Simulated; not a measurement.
**PH2 (SMILES [PH2]): UCAM-B3LYP/3-21G**

Aim: the electronic atomisation energy of PH2 at UCAM-B3LYP/3-21G, from 3 runs. 

Program for the calculation: unnamed code.

39 further runs of the same task are left out: 39 set aside as unsound or not needed.

**1. Starting point**

PH2: 3 atoms, total charge 0, spin state doublet. SMILES: `[PH2]`. The coordinates come from a PBE0-D4/def2-TZVP relaxation.

Bond lengths: P1–H2 1.424 Å, P1–H3 1.424 Å. Angles: H2–P1–H3 91.5°.

**2. A single-point energy at UCAM-B3LYP/3-21G**

The input, job.yaml:

```yaml
crystal:
  periodic: [false, false, false]
  atoms:
    - {symbol: P, position_ang: [0.525730, -0.309370, 0.258210]}
    - {symbol: H, position_ang: [0.114640, 1.051490, 0.176750]}
    - {symbol: H, position_ang: [-0.640370, -0.742120, -0.434970]}
basis:
  gaussian:
    orbitals: 3-21G.json
accuracy: high
hamiltonian:
  xc: {name: CAM-B3LYP}
magnetization:
  spin_polarized: true
  initial_magnetization: 1
```

The basis set 3-21G is read from a file made from the Basis Set Exchange's data (not shown).

Started as:

```console
$ dft run job.yaml --threads 1 --pin off --max-ram 3480MiB --events-out events.jsonl --progress --plain --runs-dir runs
```

What it wrote:

```text
Warning: RAYON_NUM_THREADS=1 ignored (pool sized by the plan → 1); use --threads N
Functional definition: CAM-B3LYP
  name "CAM-B3LYP"
  parameter alpha = 0.19
  parameter beta = 0.46
  parameter omega = 0.33/bohr
  parameter ac = 0.81
  exchange = (1 - alpha - beta)*b88_x + beta*b88_x_sr(omega) + alpha*exact_x + beta*exact_x_lr(omega)
  correlation = (1 - ac)*vwn5_c + ac*lyp_c
323 factors; integrals over basis functions are off by at most 2.1e-9 eV
139 factors; integrals over basis functions are off by at most 6.9e-10 eV
mean field evaluation 1: about -9272.0840 eV, gradient 3.5e0 eV
mean field evaluation 2: about -9272.1780 eV, gradient 1.6e0 eV
mean field evaluation 4: about -9272.1950 eV, gradient 8.1e-2 eV
mean field evaluation 8: about -9272.1855 eV, gradient 1.1e-3 eV
mean field evaluation 16: about -9272.1855 eV, gradient 1.9e-8 eV
mean field -9272.18552089 eV, -340.7465329794 hartree, gradient 1.9e-8 eV, S^2 0.751906; 0 other end points of the search recorded, 0 dependent functions left out
reference -9272.18553221 eV, -340.7465333958 hartree; 9, 8 occupied and 8, 9 virtual orbitals, 323 factors
Total energy: -9272.18553221 eV, -340.7465333958 hartree
```

Wall time 1.1 s (1 thread of Arm Neoverse V1, shared host); peak memory 0.098 GiB.

**3. The H atom**

The input, run.yaml:

```yaml
crystal:
  periodic: [false, false, false]
  atoms:
    - {symbol: H, position_ang: [0.000000, 0.000000, 0.000000]}
basis:
  gaussian: {orbitals: 3-21G.json}
magnetization: {spin_polarized: true, initial_magnetization: 1}
hamiltonian: {xc: {name: CAM-B3LYP}}
accuracy: high
```

The basis set 3-21G is read from a file made from the Basis Set Exchange's data (not shown).

Run the same way, it converges to -0.49377 Eh (log not shown).

**4. The P atom**

The input, job.yaml:

```yaml
crystal:
  periodic: [false, false, false]
  atoms:
    - {symbol: P, position_ang: [0.000000, 0.000000, 0.000000]}
basis:
  gaussian: {orbitals: 3-21G.json}
magnetization: {spin_polarized: true, initial_magnetization: 3}
hamiltonian: {xc: {name: CAM-B3LYP}}
accuracy: high
```

The basis set 3-21G is read from a file made from the Basis Set Exchange's data (not shown).

Run the same way, it converges to -339.53735 Eh (log not shown).

**5. What came out**

Level: UCAM-B3LYP/3-21G.

```
                     quantity          value
       molecule: total energy  -340.74653 Eh
               molecule: ⟨S²⟩          0.752
         H atom: total energy    -0.49377 Eh
                 H atom: ⟨S²⟩          0.750
         P atom: total energy  -339.53735 Eh
                 P atom: ⟨S²⟩          3.750
electronic atomisation energy       6.032 eV
```

What this shows: Taking the molecule apart into free atoms costs 6.03 eV (582 kJ/mol), before zero-point energy and without spin-orbit coupling. The basis has no polarisation functions, which makes bonds too weak.
